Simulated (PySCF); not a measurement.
# C5H9NOS: runs on many settings, part 3 of 3

PySCF 2.14.0. Atoms count from 0.

## (6) Shielding tensors: PW91/pcSseg-1

The job: settings as JSON, then the geometry in Å.

```
{"job": {"kind": "nmr", "xc": "PW91", "basis": "pcSseg-1", "pop": true, "scf": {"aux": "def2-universal-jkfit", "guess": "sap"}}, "charge": 0, "multiplicity": 1}
C     -1.335591     0.753194    -0.836282
N     -0.901041    -0.214710     0.142555
C     -1.934357    -0.906512     0.878719
C      0.392054    -0.512016     0.386065
O      0.746723    -1.305620     1.237629
C      1.399668     0.197729    -0.484416
C      2.801191     0.255708    -0.011578
S      1.941989     1.833796     0.069589
H     -2.346959     1.068381    -0.586236
H     -1.345708     0.327257    -1.844776
H     -0.691253     1.631974    -0.827716
H     -2.526650    -0.198186     1.461735
H     -1.452964    -1.613758     1.551237
H     -2.590673    -1.444962     0.192039
H      1.220135     0.134002    -1.553314
H      3.012655    -0.194939     0.949044
H      3.603783     0.200692    -0.734203
```

Level: GIAO PW91/pcSseg-1 NMR shielding, non-relativistic, gas phase.

The log of the run:

```text
final grid: 138336 points
cycle   1  E = -643.6107134678  dE =  7.239e+01  |g| = 1.200e+01  |ddm| = 3.635e+01
cycle   2  E = -359.6886690521  dE =  2.839e+02  |g| = 2.712e+01  |ddm| = 4.392e+01
cycle   3  E = -663.9371479832  dE = -3.042e+02  |g| = 1.333e+01  |ddm| = 2.379e+01
cycle   4  E = -705.4224345252  dE = -4.149e+01  |g| = 6.307e+00  |ddm| = 1.710e+01
cycle   5  E = -678.9428276766  dE =  2.648e+01  |g| = 1.091e+01  |ddm| = 3.290e+01
cycle   6  E = -720.2904876843  dE = -4.135e+01  |g| = 3.137e+00  |ddm| = 2.894e+01
cycle   7  E = -712.2098951954  dE =  8.081e+00  |g| = 5.052e+00  |ddm| = 1.500e+01
cycle   8  E = -723.2563528668  dE = -1.105e+01  |g| = 1.764e+00  |ddm| = 1.453e+01
cycle   9  E = -723.6620386078  dE = -4.057e-01  |g| = 1.076e+00  |ddm| = 2.344e+00
cycle  10  E = -723.8757545628  dE = -2.137e-01  |g| = 4.214e-01  |ddm| = 1.308e+00
cycle  11  E = -723.9153823135  dE = -3.963e-02  |g| = 1.898e-01  |ddm| = 6.676e-01
cycle  12  E = -723.9229793756  dE = -7.597e-03  |g| = 8.799e-02  |ddm| = 2.840e-01
cycle  13  E = -723.9246767015  dE = -1.697e-03  |g| = 3.552e-02  |ddm| = 1.087e-01
cycle  14  E = -723.9249678272  dE = -2.911e-04  |g| = 9.587e-03  |ddm| = 2.966e-02
cycle  15  E = -723.9249872536  dE = -1.943e-05  |g| = 3.497e-03  |ddm| = 1.131e-02
cycle  16  E = -723.9249900088  dE = -2.755e-06  |g| = 1.069e-03  |ddm| = 3.702e-03
cycle  17  E = -723.9249901948  dE = -1.860e-07  |g| = 5.509e-04  |ddm| = 1.146e-03
cycle  18  E = -723.9249902547  dE = -5.986e-08  |g| = 1.319e-04  |ddm| = 6.609e-04
cycle  19  E = -723.9249902595  dE = -4.809e-09  |g| = 2.990e-05  |ddm| = 2.158e-04
cycle  20  E = -723.9249902596  dE = -1.201e-10  |g| = 1.893e-05  |ddm| = 4.401e-05
converged SCF energy = -723.9249902596

GIAO shielding tensors (ppm)
atom      isotropic    diamagn.    paramagn.     s11        s22        s33       span
  0 C      144.245     247.090    -102.845    124.374    129.730    178.631     54.257
  1 N      138.085     332.171    -194.086     31.098    160.771    222.387    191.289
  2 C      144.979     244.997    -100.018    119.698    134.822    180.415     60.718
  3 C       15.493     246.985    -231.492    -63.289     29.291     80.477    143.766
  4 O      -69.006     401.827    -470.833   -343.090   -173.706    309.778    652.868
  5 C      147.684     253.458    -105.774    112.952    154.429    175.672     62.720
  6 C      152.830     253.888    -101.058    121.316    166.031    171.142     49.826
  7 S      636.806    1056.341    -419.535    140.953    724.396   1045.069    904.116
  8 H       28.905      30.139      -1.234     24.310     27.751     34.655     10.345
  9 H       28.433      30.450      -2.017     24.687     25.958     34.652      9.965
 10 H       27.825      31.397      -3.572     21.773     30.475     31.229      9.456
 11 H       29.392      29.243       0.150     24.596     27.592     35.988     11.392
 12 H       26.863      30.102      -3.239     21.421     27.731     31.437     10.017
 13 H       29.257      28.939       0.318     24.610     27.127     36.036     11.426
 14 H       28.651      32.113      -3.462     23.087     26.738     36.128     13.041
 15 H       28.474      30.944      -2.470     22.919     25.651     36.852     13.932
 16 H       29.046      28.875       0.171     23.081     25.270     38.788     15.708
```

Wall time 46 s (1 thread of Arm Neoverse V2, shared host); peak memory 0.8 GiB.

In short: δ C3 166.0, C0 37.2, C2 36.5, C5 33.8, H8 3.26, H15 3.18 ppm (means over like atoms).

## (7) Side by side: NMR shifts

Shifts (ppm) of some atoms, chosen among heavy atoms and hydrogens apart, means over like atoms, with basis size and wall time:

| run | C3 | C5 | C6 | H8 | H14 | N1 | O4 | functions | time |
| --- | --- | --- | --- | --- | --- | --- | --- | --- | --- |
| PBE0/pcSseg-1 | 170.6 | 32.2 | 27.1 | 3.22 | 2.89 | 118.4 | 402.7 | 188 | 32 s |
| PW91/pcSseg-1 | 166.0 | 33.8 | 28.6 | 3.26 | 3.00 | 128.9 | 405.1 | 188 | 46 s |

## (8) Comparing the runs: spin-spin couplings

Couplings (Hz), each a mean over the pairs like the one named, with basis size and wall time:

| run | C6–H15 | C6–H16 | C5–H14 | C2–H11 | C0–H8 | C3–C5 | C5–C6 | functions | time |
| --- | --- | --- | --- | --- | --- | --- | --- | --- | --- |
| KT3/pcSseg-0 | 193.1 | 191.3 | 188.7 | 153.9 | 152.7 | 108.7 | 59.6 | 94 | 16 s |
| PBE0/6-31G | 182.2 | 176.3 | 174.0 | 150.5 | 150.0 | 74.0 | 36.4 | 94 | 21 s |

## (9) Summary of results

This closing draws on all 3 parts.

| quantity | value |
| --- | --- |
| 13C shifts against TMS (PBE0/pcSseg-1) | 170.6, 36.6, 35.8, 32.2, 27.1 ppm |
| 1H shifts against TMS (PBE0/pcSseg-1, means over atoms taken as alike) | 3.22, 3.17, 3.13, 2.89, 2.57 ppm |
| 15N shifts against NH3 (PBE0/pcSseg-1) | 118.4 ppm |
| 17O shifts against H2O (PBE0/pcSseg-1) | 402.7 ppm |
| 33S shifts against CS2 (PBE0/pcSseg-1) | -178 ppm |
| surface potential, least and greatest | -1.89 V and 1.18 V |
| lowest singlet (PBE0/def2-SVPD) | 4.41 eV (281 nm), f = 0.004 |
| brightest single state of those computed | state 3, 5.69 eV, f = 0.060 |
| lowest triplet | 3.96 eV |
| largest coupling of the table (KT3/pcSseg-0) | 1J(C,H) C6–H15, 193.1 Hz |
| range of the shift of N1 | 118.4 to 128.9 ppm |
| range of J(C6,H15), mean over like pairs | 182.2 to 193.1 Hz |

Single values in the summary come from the first run of each kind that ended normally (PBE0/pcSseg-1; PBE0/def2-SVPD; KT3/pcSseg-0), which need not be the best level. C3 (amide carbonyl carbon) lies farthest downfield among carbon, at 170.6 ppm; it is a carbonyl in resonance with an O or N lone pair, the region of acids, esters and amides. At PBE0/pcSseg-1: Shielding is most anisotropic at S7 (span 893 ppm, paramagnetic term -374 ppm). By nearest atom (PBE0/pcSseg-1), the HOMO sits on S7 70 %; O4 12 % and the LUMO on S7 35 %; C3, C5 about 15 % each. Of the pairs tabulated at KT3/pcSseg-0, C6–H15 couples most strongly (193.1 Hz; Fermi contact 191.6 Hz). Couplings across rotatable bonds belong to this one conformer; where others are populated, the observed values are averages. Among the atoms with a shift in every run: In ppm, N1 moves most: its shift spreads over 10.5 ppm, from 118.4 (PBE0/pcSseg-1) to 128.9 (PW91/pcSseg-1). Couplings from bases without tight functions are rough.
